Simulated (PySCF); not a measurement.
# CHBF₂S: core binding energies at several levels of theory, part 2 of 3

PySCF 2.14.0. Atoms count from 0. The steps go on from the part before.

**6. Core-electron binding energies: PBE, X2C**

The job: settings as JSON, then the geometry in Å.

```
{"job": {"kind": "xps", "xc": "PBE"}, "charge": 0, "multiplicity": 1}
F      1.288336     1.275834     0.136856
B      0.778484     0.068738     0.153482
F      1.582749    -0.940648     0.421481
C     -0.745959    -0.191608    -0.138227
S     -1.767025     0.985695    -0.571676
H     -1.113229    -1.227544    -0.046635
```

Level: delta-SCF UKS PBE, pcX-2 on the ionised atom, pcseg-1 elsewhere, spin-free X2C.

Standard output:

```text
ground state, core basis on atom 0 (F), 110 functions
  cycle   1  E = -662.19074435  |g| = 6.01e-01
  cycle   2  E = -662.02933058  |g| = 1.20e+00
  cycle   3  E = -662.24647397  |g| = 1.03e-01
  cycle   4  E = -662.24811099  |g| = 5.82e-02
  cycle   5  E = -662.24852509  |g| = 3.63e-02
  cycle   6  E = -662.24896714  |g| = 9.39e-03
  cycle   7  E = -662.24898666  |g| = 2.42e-03
  cycle   8  E = -662.24898792  |g| = 3.85e-04
  E(ground) = -662.24804152 Eh
hole in F 1s of atom 0
  cycle   1  E = -635.89738334  |g| = 2.61e+00
  cycle   2  E = -634.99359744  |g| = 2.46e+00
  cycle   3  E = -636.30807261  |g| = 8.12e-01
  cycle   4  E = -635.80605926  |g| = 1.09e+00
  cycle   5  E = -636.77417735  |g| = 1.79e-01
  cycle   6  E = -636.76914541  |g| = 2.50e-01
  cycle   7  E = -636.79027592  |g| = 2.24e-02
  cycle   8  E = -636.79050836  |g| = 1.04e-02
  cycle   9  E = -636.79056772  |g| = 3.78e-03
  cycle  10  E = -636.79057434  |g| = 9.67e-04
  cycle  11  E = -636.79057591  |g| = 1.23e-04
  E(ion) = -636.79001220 Eh   <S^2> = 0.7540   hole on atom = 1.000   binding energy = 692.748 eV
ground state, core basis on atom 1 (B), 110 functions
  cycle   1  E = -662.20020983  |g| = 9.72e-02
  cycle   2  E = -662.19711213  |g| = 1.57e-01
  cycle   3  E = -662.20100011  |g| = 3.13e-02
  cycle   4  E = -662.20075868  |g| = 3.97e-02
  cycle   5  E = -662.20124265  |g| = 5.32e-03
  cycle   6  E = -662.20124999  |g| = 1.13e-03
  cycle   7  E = -662.20125097  |g| = 1.57e-04
  E(ground) = -662.20107153 Eh
hole in B 1s of atom 1
  cycle   1  E = -654.50327971  |g| = 1.18e+00
  cycle   2  E = -652.29237846  |g| = 2.17e+00
  cycle   3  E = -654.45540311  |g| = 7.40e-01
  cycle   4  E = -654.44326652  |g| = 7.83e-01
  cycle   5  E = -654.87902951  |g| = 1.50e-01
  cycle   6  E = -654.78996833  |g| = 3.80e-01
  cycle   7  E = -654.88264386  |g| = 1.27e-01
  cycle   8  E = -654.89459078  |g| = 3.48e-02
  cycle   9  E = -654.89163000  |g| = 6.70e-02
  cycle  10  E = -654.89583828  |g| = 6.59e-03
  cycle  11  E = -654.89587268  |g| = 8.93e-03
  cycle  12  E = -654.89586235  |g| = 8.75e-03
  cycle  13  E = -654.89587909  |g| = 7.39e-03
  cycle  14  E = -654.89589695  |g| = 5.82e-03
  cycle  15  E = -654.89591556  |g| = 3.39e-03
  cycle  16  E = -654.89592499  |g| = 3.99e-04
  E(ion) = -654.89573509 Eh   <S^2> = 1.3225   hole on atom = 1.000   binding energy = 198.788 eV
ground state, core basis on atom 3 (C), 110 functions
  cycle   1  E = -662.19825682  |g| = 8.07e-02
  cycle   2  E = -662.19579814  |g| = 1.03e-01
  cycle   3  E = -662.19683944  |g| = 7.62e-02
  cycle   4  E = -662.19838108  |g| = 3.06e-02
  cycle   5  E = -662.19860414  |g| = 1.71e-03
  cycle   6  E = -662.19860611  |g| = 5.00e-04
  E(ground) = -662.19809011 Eh
hole in C 1s of atom 3
  cycle   1  E = -650.91539500  |g| = 1.52e+00
  cycle   2  E = -649.31821400  |g| = 2.33e+00
  cycle   3  E = -651.31085073  |g| = 6.06e-01
  cycle   4  E = -651.33629501  |g| = 5.26e-01
  cycle   5  E = -651.48293028  |g| = 8.01e-02
  cycle   6  E = -651.48534037  |g| = 4.60e-02
  cycle   7  E = -651.48600929  |g| = 1.57e-02
  cycle   8  E = -651.48612488  |g| = 3.50e-03
  cycle   9  E = -651.48614020  |g| = 3.46e-03
  cycle  10  E = -651.48615364  |g| = 1.47e-03
  cycle  11  E = -651.48618680  |g| = 1.98e-03
  cycle  12  E = -651.48615467  |g| = 9.04e-04
  cycle  13  E = -651.48615058  |g| = 5.02e-04
  cycle  14  E = -651.48615080  |g| = 2.56e-04
  E(ion) = -651.48563775 Eh   <S^2> = 0.7984   hole on atom = 1.000   binding energy = 291.501 eV
ground state, core basis on atom 4 (S), 121 functions
  cycle   1  E = -662.33522552  |g| = 3.55e-01
  cycle   2  E = -662.33463935  |g| = 7.14e-02
  cycle   3  E = -662.32802102  |g| = 1.60e-01
  cycle   4  E = -662.33516981  |g| = 3.66e-02
  cycle   5  E = -662.33556160  |g| = 5.03e-03
  cycle   6  E = -662.33556924  |g| = 1.27e-03
  cycle   7  E = -662.33556892  |g| = 4.20e-04
  E(ground) = -662.33535863 Eh
hole in S 1s of atom 4
  cycle   1  E = -570.22314361  |g| = 5.17e+00
  cycle   2  E = -568.66520110  |g| = 2.86e+00
  cycle   3  E = -563.20740406  |g| = 3.19e+00
  cycle   4  E = -571.23319020  |g| = 6.64e-01
  cycle   5  E = -570.82197268  |g| = 1.11e+00
  cycle   6  E = -571.38244742  |g| = 2.85e-01
  cycle   7  E = -571.42328908  |g| = 7.86e-02
  cycle   8  E = -571.42572410  |g| = 4.82e-02
  cycle   9  E = -571.42649872  |g| = 1.16e-02
  cycle  10  E = -571.42655217  |g| = 2.39e-03
  cycle  11  E = -571.42655577  |g| = 5.34e-04
  cycle  12  E = -571.42655666  |g| = 1.59e-04
  E(ion) = -571.42628933 Eh   <S^2> = 0.7524   hole on atom = 1.000   binding energy = 2473.762 eV
hole in S 2p of atom 4
  cycle   1  E = -655.68758196  |g| = 1.53e+00
  cycle   2  E = -655.00826833  |g| = 1.69e+00
  cycle   3  E = -655.81819738  |g| = 8.00e-01
  cycle   4  E = -656.08571886  |g| = 2.26e-01
  cycle   5  E = -656.07463171  |g| = 2.79e-01
  cycle   6  E = -656.11018712  |g| = 5.27e-02
  cycle   7  E = -656.11173419  |g| = 1.72e-02
  cycle   8  E = -656.11183954  |g| = 7.86e-03
  cycle   9  E = -656.11186100  |g| = 1.01e-03
  cycle  10  E = -656.11186249  |g| = 2.45e-04
  E(ion) = -656.11158569 Eh   <S^2> = 0.7514   hole on atom = 1.001   binding energy = 169.357 eV
  2p3/2 = 169.146 eV   2p1/2 = 170.401 eV
```

Run time: 12 s. Hardware: 1 thread of Intel Xeon Platinum 8259CL at 2.50GHz, shared host; peak memory 0.44 GiB.

Binding energies by hole, beside the orbital energy of the ground state; the difference holds orbital relaxation and, for a density functional, its self-interaction error:

```
     hole  stands for             environment  ΔSCF (eV; 2p as the shell's mean)  −ε (eV)   ⟨S²⟩
F1s on F0      F0, F2    fluorine bonded to B                             692.75    661.4  0.754
B1s on B1          B1  boron bonded to C, 2 F                  198.79 (doubtful)    180.1  1.322
C1s on C3          C3     thiocarbonyl carbon                             291.50    271.2  0.798
S1s on S4          S4           thione sulfur                            2473.76   2403.5  0.752
S2p on S4          S4           thione sulfur                             169.56    155.3  0.751
```

Each hole run stands for the others of its class of like atoms.

Doubtful: the ion did not converge, its hole moved, or its ⟨S²⟩ is well above 0.75.

With the spin-orbit splitting: S4 2p3/2 169.15, 2p1/2 170.40 eV. The table gives each 2p level as the mean over the whole 2p shell (two parts 2p3/2, one part 2p1/2), which differs a little from the single hole in the log.

**7. Core holes by ΔSCF: HF, X2C**

Settings changed since step 6:

```diff
@@ -1,2 +1,2 @@
-{"job": {"kind": "xps", "xc": "PBE"}, "charge": 0, "multiplicity": 1}
+{"job": {"kind": "xps", "xc": "HF"}, "charge": 0, "multiplicity": 1}
 F      1.288336     1.275834     0.136856
```

Level: delta-SCF UKS HF, pcX-2 on the ionised atom, pcseg-1 elsewhere, spin-free X2C.

Standard output:

```text
ground state, core basis on atom 0 (F), 110 functions
  cycle   1  E = -660.63111534  |g| = 7.47e-01
  cycle   2  E = -660.71076483  |g| = 5.47e-01
  cycle   3  E = -660.77348089  |g| = 5.36e-02
  cycle   4  E = -660.77492879  |g| = 2.08e-02
  cycle   5  E = -660.77508390  |g| = 5.83e-03
  cycle   6  E = -660.77510846  |g| = 3.36e-03
  cycle   7  E = -660.77511727  |g| = 1.24e-03
  cycle   8  E = -660.77511886  |g| = 2.95e-04
  E(ground) = -660.77511886 Eh
hole in F 1s of atom 0
  cycle   1  E = -634.42310941  |g| = 2.56e+00
  cycle   2  E = -635.09153212  |g| = 1.13e+00
  cycle   3  E = -635.29447272  |g| = 8.19e-02
  cycle   4  E = -635.29619659  |g| = 2.21e-02
  cycle   5  E = -635.29645002  |g| = 1.20e-02
  cycle   6  E = -635.29655407  |g| = 3.18e-03
  cycle   7  E = -635.29656738  |g| = 8.09e-04
  cycle   8  E = -635.29656879  |g| = 3.72e-04
  E(ion) = -635.29656879 Eh   <S^2> = 0.7603   hole on atom = 1.000   binding energy = 693.307 eV
ground state, core basis on atom 1 (B), 110 functions
  cycle   1  E = -660.72430001  |g| = 6.36e-02
  cycle   2  E = -660.72472031  |g| = 3.70e-02
  cycle   3  E = -660.72491975  |g| = 3.22e-03
  cycle   4  E = -660.72492211  |g| = 9.26e-04
  cycle   5  E = -660.72492234  |g| = 3.16e-04
  E(ground) = -660.72492234 Eh
hole in B 1s of atom 1
  cycle   1  E = -652.98316462  |g| = 1.15e+00
  cycle   2  E = -653.21989526  |g| = 5.49e-01
  cycle   3  E = -653.33283824  |g| = 1.73e-01
  cycle   4  E = -653.34572499  |g| = 3.74e-02
  cycle   5  E = -653.34665645  |g| = 1.49e-02
  cycle   6  E = -653.34706083  |g| = 8.05e-03
  cycle   7  E = -653.34738012  |g| = 7.97e-03
  cycle   8  E = -653.34741447  |g| = 7.77e-03
  cycle   9  E = -653.34731384  |g| = 4.55e-03
  cycle  10  E = -653.34733333  |g| = 4.46e-03
  cycle  11  E = -653.34733559  |g| = 4.44e-03
  cycle  12  E = -653.34726101  |g| = 4.13e-03
  cycle  13  E = -653.34708925  |g| = 4.38e-03
  cycle  14  E = -653.34704569  |g| = 4.29e-03
  cycle  15  E = -653.34696434  |g| = 1.40e-03
  cycle  16  E = -653.34695970  |g| = 6.57e-04
  cycle  17  E = -653.34695966  |g| = 2.30e-04
  E(ion) = -653.34695966 Eh   <S^2> = 0.7737   hole on atom = 1.000   binding energy = 200.765 eV
ground state, core basis on atom 3 (C), 110 functions
  cycle   1  E = -660.72087422  |g| = 3.17e-02
  cycle   2  E = -660.72099174  |g| = 1.07e-02
  cycle   3  E = -660.72101140  |g| = 4.81e-03
  cycle   4  E = -660.72101653  |g| = 5.80e-04
  cycle   5  E = -660.72101671  |g| = 3.08e-04
  E(ground) = -660.72101671 Eh
hole in C 1s of atom 3
  cycle   1  E = -649.39718840  |g| = 1.49e+00
  cycle   2  E = -649.59319130  |g| = 1.03e+00
  cycle   3  E = -649.96290903  |g| = 1.63e-01
  cycle   4  E = -649.97729819  |g| = 4.44e-02
  cycle   5  E = -649.97948088  |g| = 2.78e-02
  cycle   6  E = -649.98158360  |g| = 2.33e-02
  cycle   7  E = -649.98377590  |g| = 2.15e-02
  cycle   8  E = -649.98663274  |g| = 2.06e-02
  cycle   9  E = -649.99215088  |g| = 1.35e-02
  cycle  10  E = -649.99397679  |g| = 5.83e-03
  cycle  11  E = -649.99385453  |g| = 6.21e-03
  cycle  12  E = -649.99403058  |g| = 2.20e-03
  cycle  13  E = -649.99404328  |g| = 9.99e-04
  cycle  14  E = -649.99404273  |g| = 1.04e-03
  cycle  15  E = -649.99404732  |g| = 4.25e-04
  E(ion) = -649.99404732 Eh   <S^2> = 1.3001   hole on atom = 1.000   binding energy = 291.896 eV
ground state, core basis on atom 4 (S), 121 functions
  cycle   1  E = -660.85539595  |g| = 1.01e-01
  cycle   2  E = -660.85563593  |g| = 1.34e-02
  cycle   3  E = -660.85565527  |g| = 6.45e-03
  cycle   4  E = -660.85566514  |g| = 1.57e-03
  cycle   5  E = -660.85566595  |g| = 3.97e-04
  E(ground) = -660.85566595 Eh
hole in S 1s of atom 4
  cycle   1  E = -568.58666183  |g| = 5.05e+00
  cycle   2  E = -569.58846483  |g| = 1.18e+00
  cycle   3  E = -569.74606995  |g| = 2.08e-01
  cycle   4  E = -569.76299753  |g| = 7.37e-02
  cycle   5  E = -569.76560114  |g| = 1.39e-02
  cycle   6  E = -569.76590379  |g| = 8.02e-03
  cycle   7  E = -569.76605127  |g| = 4.22e-03
  cycle   8  E = -569.76610934  |g| = 2.72e-03
  cycle   9  E = -569.76614091  |g| = 2.29e-03
  cycle  10  E = -569.76619882  |g| = 1.36e-03
  cycle  11  E = -569.76622721  |g| = 3.38e-04
  cycle  12  E = -569.76622756  |g| = 1.31e-04
  E(ion) = -569.76622756 Eh   <S^2> = 0.7722   hole on atom = 1.000   binding energy = 2478.670 eV
hole in S 2p of atom 4
  cycle   1  E = -654.19589687  |g| = 1.49e+00
  cycle   2  E = -654.53769558  |g| = 5.93e-01
  cycle   3  E = -654.61445249  |g| = 7.31e-02
  cycle   4  E = -654.61784068  |g| = 3.80e-02
  cycle   5  E = -654.61871580  |g| = 1.13e-02
  cycle   6  E = -654.61896523  |g| = 5.64e-03
  cycle   7  E = -654.61903640  |g| = 2.45e-03
  cycle   8  E = -654.61905210  |g| = 1.56e-03
  cycle   9  E = -654.61906245  |g| = 1.34e-03
  cycle  10  E = -654.61908078  |g| = 9.71e-04
  cycle  11  E = -654.61909844  |g| = 3.57e-04
  E(ion) = -654.61909844 Eh   <S^2> = 0.7625   hole on atom = 1.001   binding energy = 169.706 eV
  2p3/2 = 169.342 eV   2p1/2 = 170.528 eV
```

It took 12 s on 1 thread of Intel Xeon Platinum 8259CL at 2.50GHz, shared host; peak memory 0.44 GiB.

Binding energies by hole, beside the orbital energy of the ground state; the difference holds orbital relaxation and, for a density functional, its self-interaction error:

```
     hole  stands for             environment  ΔSCF (eV; 2p as the shell's mean)  −ε (eV)   ⟨S²⟩
F1s on F0      F0, F2    fluorine bonded to B                             693.31    717.1  0.760
B1s on B1          B1  boron bonded to C, 2 F                             200.76    210.7  0.774
C1s on C3          C3     thiocarbonyl carbon                  291.90 (doubtful)    308.1  1.300
S1s on S4          S4           thione sulfur                            2478.67   2510.8  0.772
S2p on S4          S4           thione sulfur                             169.74    181.2  0.763
```

Each hole run stands for the others of its class of like atoms.

Doubtful: the ion did not converge, its hole moved, or its ⟨S²⟩ is well above 0.75.

With the spin-orbit splitting: S4 2p3/2 169.34, 2p1/2 170.53 eV. The table gives each 2p level as the mean over the whole 2p shell (two parts 2p3/2, one part 2p1/2), which differs a little from the single hole in the log.

**8. Core-electron binding energies: SCAN, X2C**

Settings changed since step 7:

```diff
@@ -1,2 +1,2 @@
-{"job": {"kind": "xps", "xc": "HF"}, "charge": 0, "multiplicity": 1}
+{"job": {"kind": "xps", "basis": "pcX-1"}, "charge": 0, "multiplicity": 1}
 F      1.288336     1.275834     0.136856
```

Method: delta-SCF UKS SCAN, pcX-1 on the ionised atom, pcseg-1 elsewhere, spin-free X2C.

Standard output:

```text
ground state, core basis on atom 0 (F), 89 functions
  cycle   1  E = -662.49690321  |g| = 6.55e-01
  cycle   2  E = -662.37135144  |g| = 1.14e+00
  cycle   3  E = -662.55852515  |g| = 1.06e-01
  cycle   4  E = -662.56016579  |g| = 6.78e-02
  cycle   5  E = -662.56144769  |g| = 2.40e-02
  cycle   6  E = -662.56162914  |g| = 5.53e-03
  cycle   7  E = -662.56163063  |g| = 3.63e-03
  cycle   8  E = -662.56163529  |g| = 5.26e-04
  cycle   9  E = -662.56163548  |g| = 8.10e-05
  E(ground) = -662.57140427 Eh
hole in F 1s of atom 0
  cycle   1  E = -636.18116541  |g| = 2.57e+00
  cycle   2  E = -635.58850534  |g| = 2.17e+00
  cycle   3  E = -636.62014042  |g| = 7.59e-01
  cycle   4  E = -636.77264907  |g| = 6.45e-01
  cycle   5  E = -637.02482722  |g| = 1.73e-01
  cycle   6  E = -637.04106681  |g| = 4.64e-02
  cycle   7  E = -637.04237798  |g| = 1.30e-02
  cycle   8  E = -637.04242861  |g| = 8.56e-03
  cycle   9  E = -637.04245481  |g| = 1.31e-03
  cycle  10  E = -637.04245690  |g| = 3.26e-04
  E(ion) = -637.05956504 Eh   <S^2> = 0.7560   hole on atom = 1.000   binding energy = 694.213 eV
ground state, core basis on atom 1 (B), 89 functions
  cycle   1  E = -662.56333400  |g| = 4.12e-02
  cycle   2  E = -662.56290296  |g| = 6.33e-02
  cycle   3  E = -662.56352246  |g| = 8.98e-03
  cycle   4  E = -662.56351581  |g| = 9.18e-03
  cycle   5  E = -662.56353828  |g| = 1.58e-03
  cycle   6  E = -662.56354026  |g| = 4.04e-04
  E(ground) = -662.57306801 Eh
hole in B 1s of atom 1
  cycle   1  E = -654.83306610  |g| = 1.16e+00
  cycle   2  E = -652.99254758  |g| = 1.95e+00
  cycle   3  E = -654.78929957  |g| = 7.29e-01
  cycle   4  E = -654.95865883  |g| = 6.11e-01
  cycle   5  E = -655.19149275  |g| = 1.69e-01
  cycle   6  E = -655.14729598  |g| = 3.11e-01
  cycle   7  E = -655.18907512  |g| = 1.77e-01
  cycle   8  E = -655.20942852  |g| = 7.83e-02
  cycle   9  E = -655.21482243  |g| = 2.70e-02
  cycle  10  E = -655.21551730  |g| = 1.06e-02
  cycle  11  E = -655.21560108  |g| = 1.63e-02
  cycle  12  E = -655.21566825  |g| = 1.54e-02
  cycle  13  E = -655.21570869  |g| = 1.42e-02
  cycle  14  E = -655.21575221  |g| = 1.34e-02
  cycle  15  E = -655.21582399  |g| = 1.01e-02
  cycle  16  E = -655.21590225  |g| = 2.54e-03
  cycle  17  E = -655.21591022  |g| = 6.17e-04
  cycle  18  E = -655.21591134  |g| = 6.62e-04
  cycle  19  E = -655.21591106  |g| = 7.32e-04
  cycle  20  E = -655.21591219  |g| = 4.17e-04
  E(ion) = -655.22971796 Eh   <S^2> = 1.3923   hole on atom = 1.000   binding energy = 199.823 eV
ground state, core basis on atom 3 (C), 89 functions
  cycle   1  E = -662.56329297  |g| = 4.07e-02
  cycle   2  E = -662.56136734  |g| = 8.95e-02
  cycle   3  E = -662.56353365  |g| = 1.82e-02
  cycle   4  E = -662.56364659  |g| = 3.91e-03
  cycle   5  E = -662.56364935  |g| = 8.55e-04
  cycle   6  E = -662.56364978  |g| = 3.07e-04
  E(ground) = -662.57085654 Eh
hole in C 1s of atom 3
  cycle   1  E = -651.23911097  |g| = 1.50e+00
  cycle   2  E = -650.01031246  |g| = 2.08e+00
  cycle   3  E = -651.61396171  |g| = 6.35e-01
  cycle   4  E = -651.69633756  |g| = 4.59e-01
  cycle   5  E = -651.81418525  |g| = 6.69e-02
  cycle   6  E = -651.81642693  |g| = 4.01e-02
  cycle   7  E = -651.81720511  |g| = 1.71e-02
  cycle   8  E = -651.81781093  |g| = 1.03e-02
  cycle   9  E = -651.81856114  |g| = 1.22e-02
  cycle  10  E = -651.81840153  |g| = 1.16e-02
  cycle  11  E = -651.81833415  |g| = 1.07e-02
  cycle  12  E = -651.81821442  |g| = 9.82e-03
  cycle  13  E = -651.81828234  |g| = 6.71e-03
  cycle  14  E = -651.81836478  |g| = 4.16e-03
  cycle  15  E = -651.81838211  |g| = 2.53e-03
  cycle  16  E = -651.81839322  |g| = 9.28e-04
  cycle  17  E = -651.81839227  |g| = 1.09e-03
  cycle  18  E = -651.81839299  |g| = 6.42e-04
  cycle  19  E = -651.81839373  |g| = 2.15e-04
  E(ion) = -651.82684325 Eh   <S^2> = 0.9468   hole on atom = 1.000   binding energy = 292.359 eV
ground state, core basis on atom 4 (S), 101 functions
  cycle   1  E = -662.70882369  |g| = 2.70e-01
  cycle   2  E = -662.69835426  |g| = 1.92e-01
  cycle   3  E = -662.68322710  |g| = 2.99e-01
  cycle   4  E = -662.71037849  |g| = 1.22e-02
  cycle   5  E = -662.71042142  |g| = 5.14e-03
  cycle   6  E = -662.71042577  |g| = 2.82e-03
  cycle   7  E = -662.71042929  |g| = 7.13e-04
  cycle   8  E = -662.71042501  |g| = 3.27e-04
  E(ground) = -662.70153262 Eh
hole in S 1s of atom 4
  cycle   1  E = -570.45604743  |g| = 5.07e+00
  cycle   2  E = -570.74157485  |g| = 2.15e+00
  cycle   3  E = -570.46275765  |g| = 1.40e+00
  cycle   4  E = -571.47819502  |g| = 5.31e-01
  cycle   5  E = -571.63211501  |g| = 2.44e-01
  cycle   6  E = -571.65246849  |g| = 1.06e-01
  cycle   7  E = -571.65566273  |g| = 3.14e-02
  cycle   8  E = -571.65601263  |g| = 1.49e-02
  cycle   9  E = -571.65607983  |g| = 5.27e-03
  cycle  10  E = -571.65608994  |g| = 4.81e-04
  E(ion) = -571.64047426 Eh   <S^2> = 0.7523   hole on atom = 1.000   binding energy = 2477.898 eV
hole in S 2p of atom 4
  cycle   1  E = -656.01562672  |g| = 1.51e+00
  cycle   2  E = -655.89548802  |g| = 1.26e+00
  cycle   3  E = -656.17968580  |g| = 6.72e-01
  cycle   4  E = -656.42571138  |g| = 1.74e-01
  cycle   5  E = -656.43696221  |g| = 1.23e-01
  cycle   6  E = -656.44212425  |g| = 3.04e-02
  cycle   7  E = -656.44241573  |g| = 1.43e-02
  cycle   8  E = -656.44248300  |g| = 6.50e-03
  cycle   9  E = -656.44250107  |g| = 1.51e-03
  cycle  10  E = -656.44250376  |g| = 5.86e-04
  cycle  11  E = -656.44250511  |g| = 2.59e-04
  E(ion) = -656.44221831 Eh   <S^2> = 0.7542   hole on atom = 1.001   binding energy = 170.325 eV
  2p3/2 = 170.203 eV   2p1/2 = 171.478 eV
```

It took 14 s on 1 thread of Intel Xeon Platinum 8259CL at 2.50GHz, shared host; peak memory 0.44 GiB.

Binding energies by hole, beside the orbital energy of the ground state; the difference holds orbital relaxation and, for a density functional, its self-interaction error:

```
     hole  stands for             environment  ΔSCF (eV; 2p as the shell's mean)  −ε (eV)   ⟨S²⟩
F1s on F0      F0, F2    fluorine bonded to B                             694.21    667.3  0.756
B1s on B1          B1  boron bonded to C, 2 F                  199.82 (doubtful)    183.4  1.392
C1s on C3          C3     thiocarbonyl carbon                  292.36 (doubtful)    275.8  0.947
S1s on S4          S4           thione sulfur                            2477.90   2415.4  0.752
S2p on S4          S4           thione sulfur                             170.63    158.6  0.754
```

Each hole run stands for the others of its class of like atoms.

Doubtful: the ion did not converge, its hole moved, or its ⟨S²⟩ is well above 0.75.

With the spin-orbit splitting: S4 2p3/2 170.20, 2p1/2 171.48 eV. The table gives each 2p level as the mean over the whole 2p shell (two parts 2p3/2, one part 2p1/2), which differs a little from the single hole in the log.

(Part 2 of 3 ends here.)
